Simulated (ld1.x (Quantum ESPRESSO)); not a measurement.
# Pseudopotential generation for tantalum: PAW, LDA (PW92), part 2 of 2

Aim: build the potential from the settings below, then test how well it stands in for the atom: other configurations, scattering, ghost states and the plane-wave cutoff that it needs.

ld1.x (Quantum ESPRESSO) 7.5; LDA (PW92), scalar-relativistic. Step numbers count through all parts.

### Step 3. Testing the new file in other configurations

Contents of Ta.test.in:

```
 &input
   title='Ta', zed=73., rel=1, dft='PW', iswitch=2,
   config='[Xe] 4f14 5d3 6s2 6p0'
 /
 &test
   file_pseudo='Ta.UPF', nconf=10,
   configts(1)='5s2 5p6 5d3 6s2 6p0',
   configts(2)='5s2 5p6 5d3 6s1 6p0',
   configts(3)='5s2 5p6 5d3 6s0 6p0',
   configts(4)='5s2 5p6 5d2 6s0 6p0',
   configts(5)='5s2 5p6 5d3.5 6s1.5 6p0',
   configts(6)='5s2 5p6 5d2 6s2 6p0',
   configts(7)='5s2 5p6 5d3 6s1 6p1',
   configts(8)='5s2 5p6 5d2 6s2 6p1',
   configts(9)='5s2 5p6 5d3 6s2 6p0', lsdts(9)=1,
   configts(10)='5s2 5p6 5d3 6s1 6p0', lsdts(10)=1
 /
```

Launch:

```bash
$ ld1.x < Ta.test.in > Ta.test.out
```

Ta.test.out, the pseudopotential blocks:

```text
     ---------------------- Testing the pseudopotential ----------------------

     Ta
     scalar relativistic calculation

     atomic number is 73.00   valence charge is 13.00
     dft =SLA  PW   NOGX NOGC   lsd =0 sic =0 latt =0  beta=0.20 tr2=1.0E-14
     mesh =1273 r(mesh) = 100.43799 xmin = -7.00 dx = 0.01250

     n l     nl             e AE (Ry)        e PS (Ry)    De AE-PS (Ry)
     1 0     5S   1( 2.00)       -5.37965       -5.37953       -0.00012
     2 1     5P   1( 6.00)       -2.90778       -2.90770       -0.00008
     3 2     5D   1( 3.00)       -0.27802       -0.27799       -0.00003
     2 0     6S   1( 2.00)       -0.41253       -0.41252       -0.00001
     3 1     6P   1( 0.00)       -0.10860       -0.10860        0.00000

     eps = 1.0E-16  iter =  6

     Etot =  -31190.686556 Ry,  -15595.343278 Ha, -424370.909573 eV
     Etotps =  -707.975792 Ry,    -353.987896 Ha,   -9632.501366 eV

     Ekin =     228.009533 Ry,     114.004766 Ha,    3102.227730 eV
     Encl =    -414.510630 Ry,    -207.255315 Ha,   -5639.704430 eV
     Ehrt =      90.291330 Ry,      45.145665 Ha,    1228.476133 eV
     Ecxc =    -611.766025 Ry,    -305.883012 Ha,   -8323.500798 eV
     (Ecc =      -3.274625 Ry,      -1.637312 Ha,     -44.553540 eV)

     ---------------------- End of pseudopotential test ----------------------

     ---------------------- Testing the pseudopotential ----------------------

     Ta
     [...]
     n l     nl             e AE (Ry)        e PS (Ry)    De AE-PS (Ry)
     1 0     5S   1( 2.00)       -5.91569       -5.91609        0.00041
     2 1     5P   1( 6.00)       -3.44426       -3.44449        0.00023
     3 2     5D   1( 3.00)       -0.79066       -0.79074        0.00008
     2 0     6S   1( 1.00)       -0.87507       -0.87514        0.00007
     3 1     6P   1( 0.00)       -0.49854       -0.49854        0.00001

     eps = 6.4E-15  iter =  7

     Etot =  -31190.047581 Ry,  -15595.023790 Ha, -424362.215872 eV
     Etotps =  -707.336574 Ry,    -353.668287 Ha,   -9623.804365 eV
     dEtot_ae =       0.638975 Ry
     dEtot_ps =       0.639218 Ry,   Delta E=      -0.000243 Ry

     [...]
     ---------------------- End of pseudopotential test ----------------------

     ---------------------- Testing the pseudopotential ----------------------

     Ta
     [...]
     n l     nl             e AE (Ry)        e PS (Ry)    De AE-PS (Ry)
     1 0     5S   1( 2.00)       -6.53291       -6.53480        0.00190
     2 1     5P   1( 6.00)       -4.05971       -4.06100        0.00129
     3 2     5D   1( 3.00)       -1.36930       -1.36979        0.00049
     2 0     6S   1( 0.00)       -1.37926       -1.37952        0.00026
     3 1     6P   1( 0.00)       -0.93276       -0.93288        0.00011

     eps = 1.4E-15  iter =  9

     Etot =  -31188.922985 Ry,  -15594.461492 Ha, -424346.914968 eV
     Etotps =  -706.211473 Ry,    -353.105736 Ha,   -9608.496576 eV
     dEtot_ae =       1.763571 Ry
     dEtot_ps =       1.764319 Ry,   Delta E=      -0.000749 Ry

     [...]
     ---------------------- End of pseudopotential test ----------------------

     ---------------------- Testing the pseudopotential ----------------------

     Ta
     [...]
     n l     nl             e AE (Ry)        e PS (Ry)    De AE-PS (Ry)
     1 0     5S   1( 2.00)       -7.45012       -7.46218        0.01206  !
     2 1     5P   1( 6.00)       -4.95652       -4.96551        0.00899  !
     3 2     5D   1( 2.00)       -2.16486       -2.16908        0.00422
     2 0     6S   1( 0.00)       -2.01737       -2.01871        0.00134
     3 1     6P   1( 0.00)       -1.48159       -1.48275        0.00116

     eps = 6.2E-15  iter = 11

     Etot =  -31187.164384 Ry,  -15593.582192 Ha, -424322.987981 eV
     Etotps =  -704.450531 Ry,    -352.225266 Ha,   -9584.537750 eV
     dEtot_ae =       3.522172 Ry
     dEtot_ps =       3.525261 Ry,   Delta E=      -0.003089 Ry

     [...]
     ---------------------- End of pseudopotential test ----------------------

     ---------------------- Testing the pseudopotential ----------------------

     Ta
     [...]
     n l     nl             e AE (Ry)        e PS (Ry)    De AE-PS (Ry)
     1 0     5S   1( 2.00)       -5.31396       -5.31263       -0.00133
     2 1     5P   1( 6.00)       -2.84655       -2.84561       -0.00094
     3 2     5D   1( 3.50)       -0.24023       -0.24005       -0.00019
     2 0     6S   1( 1.50)       -0.39445       -0.39449        0.00004
     3 1     6P   1( 0.00)       -0.10164       -0.10168        0.00005

     eps = 6.2E-16  iter =  9

     Etot =  -31190.614381 Ry,  -15595.307191 Ha, -424369.927589 eV
     Etotps =  -707.903421 Ry,    -353.951711 Ha,   -9631.516711 eV
     dEtot_ae =       0.072175 Ry
     dEtot_ps =       0.072371 Ry,   Delta E=      -0.000196 Ry

     [...]
     ---------------------- End of pseudopotential test ----------------------

     ---------------------- Testing the pseudopotential ----------------------

     Ta
     [...]
     n l     nl             e AE (Ry)        e PS (Ry)    De AE-PS (Ry)
     1 0     5S   1( 2.00)       -6.10072       -6.10620        0.00548  !
     2 1     5P   1( 6.00)       -3.61680       -3.62074        0.00394
     3 2     5D   1( 2.00)       -0.90907       -0.91054        0.00147
     2 0     6S   1( 2.00)       -0.93875       -0.93910        0.00035
     3 1     6P   1( 0.00)       -0.53824       -0.53836        0.00012

     eps = 9.9E-15  iter = 11

     Etot =  -31190.105192 Ry,  -15595.052596 Ha, -424362.999711 eV
     Etotps =  -707.393942 Ry,    -353.696971 Ha,   -9624.584892 eV
     dEtot_ae =       0.581364 Ry
     dEtot_ps =       0.581850 Ry,   Delta E=      -0.000486 Ry

     [...]
     ---------------------- End of pseudopotential test ----------------------

     ---------------------- Testing the pseudopotential ----------------------

     Ta
     [...]
     n l     nl             e AE (Ry)        e PS (Ry)    De AE-PS (Ry)
     1 0     5S   1( 2.00)       -5.49249       -5.49301        0.00052
     2 1     5P   1( 6.00)       -3.02024       -3.02054        0.00029
     3 2     5D   1( 3.00)       -0.37493       -0.37500        0.00007
     2 0     6S   1( 1.00)       -0.48563       -0.48568        0.00005
     3 1     6P   1( 1.00)       -0.16282       -0.16281       -0.00001

     eps = 6.3E-15  iter =  8

     Etot =  -31190.373709 Ry,  -15595.186855 Ha, -424366.653081 eV
     Etotps =  -707.662848 Ry,    -353.831424 Ha,   -9628.243540 eV
     dEtot_ae =       0.312846 Ry
     dEtot_ps =       0.312944 Ry,   Delta E=      -0.000098 Ry

     [...]
     ---------------------- End of pseudopotential test ----------------------

     ---------------------- Testing the pseudopotential ----------------------

     Ta
     [...]
     n l     nl             e AE (Ry)        e PS (Ry)    De AE-PS (Ry)
     1 0     5S   1( 2.00)       -5.65170       -5.65679        0.00509  !
     2 1     5P   1( 6.00)       -3.16781       -3.17140        0.00359
     3 2     5D   1( 2.00)       -0.46948       -0.47067        0.00119
     2 0     6S   1( 2.00)       -0.52841       -0.52859        0.00018
     3 1     6P   1( 1.00)       -0.17985       -0.17984       -0.00000

     eps = 2.0E-16  iter = 15

     Etot =  -31190.459179 Ry,  -15595.229590 Ha, -424367.815959 eV
     Etotps =  -707.748139 Ry,    -353.874069 Ha,   -9629.403986 eV
     dEtot_ae =       0.227376 Ry
     dEtot_ps =       0.227653 Ry,   Delta E=      -0.000277 Ry

     [...]
     ---------------------- End of pseudopotential test ----------------------

     ---------------------- Testing the pseudopotential ----------------------

     Ta
     [...]
     n l     nl             e AE (Ry)        e PS (Ry)    De AE-PS (Ry)
     1 0     5S   1( 1.00)       -5.39770       -5.39715       -0.00055
     2 1     5P   1( 3.00)       -2.93714       -2.93671       -0.00043
     3 2     5D   1( 3.00)       -0.31842       -0.31809       -0.00033
     2 0     6S   1( 1.00)       -0.44198       -0.44188       -0.00009
     3 1     6P   1( 0.00)       -0.12186       -0.12190        0.00004
     1 0     5S   2( 1.00)       -5.32700       -5.32775        0.00075
     2 1     5P   2( 3.00)       -2.84345       -2.84429        0.00084
     3 2     5D   2( 0.00)       -0.20895       -0.20968        0.00073
     2 0     6S   2( 1.00)       -0.36529       -0.36555        0.00026
     3 1     6P   2( 0.00)       -0.08850       -0.08852        0.00002

     eps = 7.2E-15  iter = 16

     Etot =  -31190.768317 Ry,  -15595.384158 Ha, -424372.021986 eV
     Etotps =  -708.056777 Ry,    -354.028389 Ha,   -9633.603225 eV
     dEtot_ae =      -0.081761 Ry
     dEtot_ps =      -0.080985 Ry,   Delta E=      -0.000776 Ry

     [...]
     ---------------------- End of pseudopotential test ----------------------

     ---------------------- Testing the pseudopotential ----------------------

     Ta
     [...]
     n l     nl             e AE (Ry)        e PS (Ry)    De AE-PS (Ry)
     1 0     5S   1( 1.00)       -5.93725       -5.93758        0.00033
     2 1     5P   1( 3.00)       -3.47867       -3.47887        0.00020
     3 2     5D   1( 3.00)       -0.84463       -0.84448       -0.00014
     2 0     6S   1( 1.00)       -0.92450       -0.92451        0.00001
     3 1     6P   1( 0.00)       -0.53042       -0.53051        0.00010
     1 0     5S   2( 1.00)       -5.85713       -5.85898        0.00185
     2 1     5P   2( 3.00)       -3.37010       -3.37173        0.00163
     3 2     5D   2( 0.00)       -0.68552       -0.68686        0.00134
     2 0     6S   2( 0.00)       -0.76956       -0.77029        0.00073
     3 1     6P   2( 0.00)       -0.42299       -0.42329        0.00030

     eps = 3.9E-15  iter = 10

     Etot =  -31190.199207 Ry,  -15595.099603 Ha, -424364.278851 eV
     Etotps =  -707.487088 Ry,    -353.743544 Ha,   -9625.852208 eV
     dEtot_ae =       0.487349 Ry
     dEtot_ps =       0.488704 Ry,   Delta E=      -0.001355 Ry

     [...]
     ---------------------- End of pseudopotential test ----------------------
```

Excitation and ionisation energies from 5s2 5p6 5d3 6s2 6p0, with the error of the potential. Spin-polarised rows fill open shells by Hund's rule and count from the unpolarised reference.

```tsv
valence configuration	charge	ΔE all-electron (eV)	error AE − PS (meV)
5s2 5p6 5d3 6s1 6p0	+1	8.694	-3.3
5s2 5p6 5d3 6s0 6p0	+2	23.995	-10
5s2 5p6 5d2 6s0 6p0	+3	47.922	-42
5s2 5p6 5d3.5 6s1.5 6p0	0	0.982	-2.7
5s2 5p6 5d2 6s2 6p0	+1	7.910	-6.6
5s2 5p6 5d3 6s1 6p1	0	4.256	-1.3
5s2 5p6 5d2 6s2 6p1	0	3.094	-3.8
5s2 5p6 5d3 6s2 6p0 (spin-polarised)	0	-1.112	-11
5s2 5p6 5d3 6s1 6p0 (spin-polarised)	+1	6.631	-18
```

### Step 4. Logarithmic derivatives

Taken from the files of the generation run. The phase is arctan(r·u′/u) with u = r·R, unwrapped, with energies in Ry. A pole is an energy at which the radial function vanishes at the test radius. The pseudo phase is shifted by a multiple of π to meet the all-electron one at the reference energy. Levels narrower than the energy grid can be missing from the poles. Left out: s, p, where the overlap operator is not positive , so their phases aren't trusted. The last column is the largest difference on the grid between −1 and +1 Ry.

| channel | radius (bohr) | reference (Ry) | poles AE | poles PS | window around the reference with phases within 0.05 rad (Ry) | largest difference near zero (rad) |
| --- | --- | --- | --- | --- | --- | --- |
| d | 2.50 | -0.28 | 0.63 | 0.63 | the whole range | 0.000 |

Phases (rad) along the scan:

| E (Ry) | d AE | d PS |
| --- | --- | --- |
| -7.00 | 1.416 | 1.416 |
| -6.48 | 1.410 | 1.410 |
| -5.96 | 1.402 | 1.402 |
| -5.44 | 1.394 | 1.394 |
| -4.92 | 1.384 | 1.384 |
| -4.40 | 1.372 | 1.372 |
| -3.88 | 1.357 | 1.357 |
| -3.36 | 1.338 | 1.338 |
| -2.84 | 1.312 | 1.312 |
| -2.32 | 1.275 | 1.275 |
| -1.80 | 1.214 | 1.214 |
| -1.28 | 1.091 | 1.091 |
| -0.76 | 0.683 | 0.682 |
| -0.24 | -0.886 | -0.885 |
| 0.28 | -1.450 | -1.450 |
| 0.80 | -1.612 | -1.611 |
| 1.32 | -1.704 | -1.704 |
| 1.84 | -1.787 | -1.787 |
| 2.36 | -1.890 | -1.890 |
| 2.88 | -2.062 | -2.062 |
| 3.40 | -2.460 | -2.459 |
| 3.92 | -3.409 | -3.405 |
| 4.44 | -4.118 | -4.114 |
| 4.96 | -4.382 | -4.379 |

### Step 5. Plane-wave convergence, by spherical Bessel functions

This step uses the generator's waves and projectors in a separate script. Basis: spherical Bessel functions vanishing at 20 bohr, q² up to the cutoff; potential fixed at the reference.

No cutoffs are read. The overlap operator is not positive in s, p (lowest eigenvalue -1.611), so the test is not defined there. The ghost test is not conclusive.

### Step 6. Outcome

The summary covers parts 1 to 2.

```
                                                quantity                             value
                                                 cutoffs                    not determined
                                            bound ghosts                    not determined
         largest test error (AE − PS), unpolarised tests  -42 meV, for 5s2 5p6 5d2 6s0 6p0
largest phase difference near zero energy, channels read                         0.000 rad
         lowest eigenvalue of the overlap (Bessel basis)                        -1.611 (s)
```

In words: The overlap operator is not positive definite in s, p, so a plane-wave run would break down once the basis is large enough. By total energies transferability is fair: the largest error is 42 meV on 47.9 eV, for 5s2 5p6 5d2 6s0 6p0. No cutoffs are read. Ghosts could not be judged. Near zero energy the phases of the channels with partial waves that could be evaluated agree within 0.001 rad. All of this concerns the isolated atom, not yet a solid.

Timing: the calculation behind this took 2.3 s of wall time on one thread of Arm Neoverse V2. The machine was shared with other jobs, which can slow a run.
